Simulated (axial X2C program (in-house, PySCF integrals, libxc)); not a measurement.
# A two-component session on CuCl: EOM-EE-CCSD levels

Wanted for CuCl: EOM-EE-CCSD levels, at the two-component level.

Program: an in-house X2C program for linear molecules on PySCF integrals. Level of theory: two-component X2C with atomic mean-field terms, Cu dyall-acv3z, Cl dyall-av3z. These are calculated values, not measurements.

**1. Set-up**

Contents of task.json:

```json
{
 "zs": [
  29,
  17
 ],
 "q": 0,
 "bas": [
  "dyall-acv3z",
  "dyall-av3z"
 ],
 "r0": 2.11,
 "eom": "ee",
 "thr": -2.0,
 "nmax": 88
}
```

Keys: zs atomic numbers; q charge; bas basis sets; r0 starting distance in Å; eom kind of EOM run; thr threshold in hartree for freezing inner shells (an s shell follows its p shell); nmax most natural virtual spinors.

Run with:

```sh
> python soeom.py task.json out
```

Nuclei are Gaussian, cores are contracted, and the Gaunt term is on.

**2. EOM-EE-CCSD at 2.056 Å**

Reference: the closed shell CuCl; 18 electrons correlated, 84 virtual spinors; roots sought by Ω: 0: 5, 1: 4, 2: 3, 3: 1.

Output:

```text
two-component X2C + atomic mean field  HF
basis functions 183  fitting functions 958  grid points 5077
iter        total energy     max residual
   1      -2109.723951021     3.10e+00
   2      -2113.580826513     7.07e-02
   3      -2113.557526363     9.91e-02
   4      -2113.630784843     3.09e-03
   5      -2113.631318348     1.25e-03
   6      -2113.631395390     7.08e-04
   7      -2113.631427524     4.66e-04
   8      -2113.631440810     2.14e-04
   9      -2113.631443143     4.03e-05
  10      -2113.631443276     1.03e-05
  11      -2113.631443288     3.15e-06
  12      -2113.631443288     2.10e-06
  13      -2113.631443289     1.16e-06
converged
one-electron -3197.38141736  Coulomb 1051.77026095  exact exchange -94.32530651  xc functional 0.00000000  nuclear repulsion 126.88928258  atomic mean-field constant -0.58426295
correlated 18  virtual 278  natural virtual 84  E(MP2) -0.748553748  MP2 remainder -0.155186458
iter   CCSD correlation   residual
   1     -0.505594213   2.45e-01
   2     -0.535080020   1.54e-01
   3     -0.539187887   3.45e-02
   4     -0.539663047   1.90e-02
   5     -0.539740262   1.15e-02
   6     -0.540012189   7.81e-03
   7     -0.540037716   4.49e-03
   8     -0.539945401   2.66e-03
   9     -0.540066686   1.31e-03
  10     -0.540049055   6.03e-04
  11     -0.540036345   2.35e-04
  12     -0.540045018   1.47e-04
  13     -0.540041438   1.02e-04
  14     -0.540041147   7.27e-05
  15     -0.540041730   5.34e-05
  16     -0.540041229   3.12e-05
  17     -0.540041146   1.59e-05
  18     -0.540041485   8.05e-06
  19     -0.540041327   4.48e-06
  20     -0.540041294   2.25e-06
  21     -0.540041342   1.32e-06
  22     -0.540041307   7.29e-07
  23     -0.540041304   4.48e-07
(T) -0.014923305  T1 0.0424  D1 0.1083  max T2 0.050
EOM-EE-CCSD roots
2*Omega      energy/Eh   energy/eV  one-particle weight
    0       0.08585131      2.3361      0.947
    0       0.09404031      2.5590      0.940
    0       0.09643828      2.6242      0.941
    0       0.10737285      2.9218      0.938
    0       0.19096284      5.1964      0.929  not converged
    2       0.08616082      2.3446      0.947
    2       0.09313781      2.5344      0.941
    2       0.10711544      2.9148      0.936
    2       0.11646179      3.1691      0.941
    4       0.09063909      2.4664      0.941
    4       0.11126124      3.0276      0.942
    4       0.12499422      3.4013      0.938
    6       0.10854264      2.9536      0.943
```

T1 in the output is the amplitude norm over the root of the electron number; divide by √2 for the Lee–Taylor value.

```tsv
Ω	excitation (eV)	hole	particle	singles weight
0⁻	2.336	70% Cu dσ, 11% Cu dπ, 10% Cl pσ	56% Cu sσ, 27% Cu pσ, 9% Cl pσ	0.95
1	2.345	73% Cu dσ, 10% Cl pσ, 8% Cu dπ	56% Cu sσ, 27% Cu pσ, 9% Cl pσ	0.95
2	2.466	81% Cu dπ, 15% Cl pπ	56% Cu sσ, 27% Cu pσ, 9% Cl pσ	0.94
1	2.534	80% Cu dπ, 15% Cl pπ	56% Cu sσ, 27% Cu pσ, 9% Cl pσ	0.94
0⁺	2.559	76% Cu dπ, 14% Cl pπ, 6% Cu dσ	56% Cu sσ, 27% Cu pσ, 9% Cl pσ	0.94
0⁻	2.624	70% Cu dπ, 14% Cl pπ, 11% Cu dσ	56% Cu sσ, 27% Cu pσ, 9% Cl pσ	0.94
1	2.915	77% Cu dπ, 17% Cl pπ	56% Cu sσ, 26% Cu pσ, 9% Cl pσ	0.94
0⁺	2.922	74% Cu dσ, 11% Cl pσ	55% Cu sσ, 29% Cu pσ, 8% Cl pσ	0.94
3	2.954	100% Cu dδ	56% Cu sσ, 26% Cu pσ, 9% Cl pσ	0.94
2	3.028	100% Cu dδ	56% Cu sσ, 26% Cu pσ, 9% Cl pσ	0.94
1	3.169	95% Cu dδ	56% Cu sσ, 26% Cu pσ, 9% Cl pσ	0.94
2	3.401	99% Cu dδ	56% Cu sσ, 27% Cu pσ, 9% Cl pσ	0.94
```

Wall time 2 min (1 thread of Arm Neoverse V1, shared host); peak memory 1.1 GiB.

**3. Outcome**

| quantity | value |
| --- | --- |
| lowest root at 2.056 Å | Ω = 0⁻, 2.336 eV |
| next root led by one particle | Ω = 1, about 70 cm⁻¹ higher |
| T1 of the reference | 0.030 |

The lowest root lies 2.34 eV above the closed-shell reference. Errors of 0.1 to 0.3 eV are usual at this size, and roots led by higher excitations are left out, so the list is incomplete, and low states of that kind can be missing. T1 or the largest double amplitude of the reference is raised, which lowers the reliability.
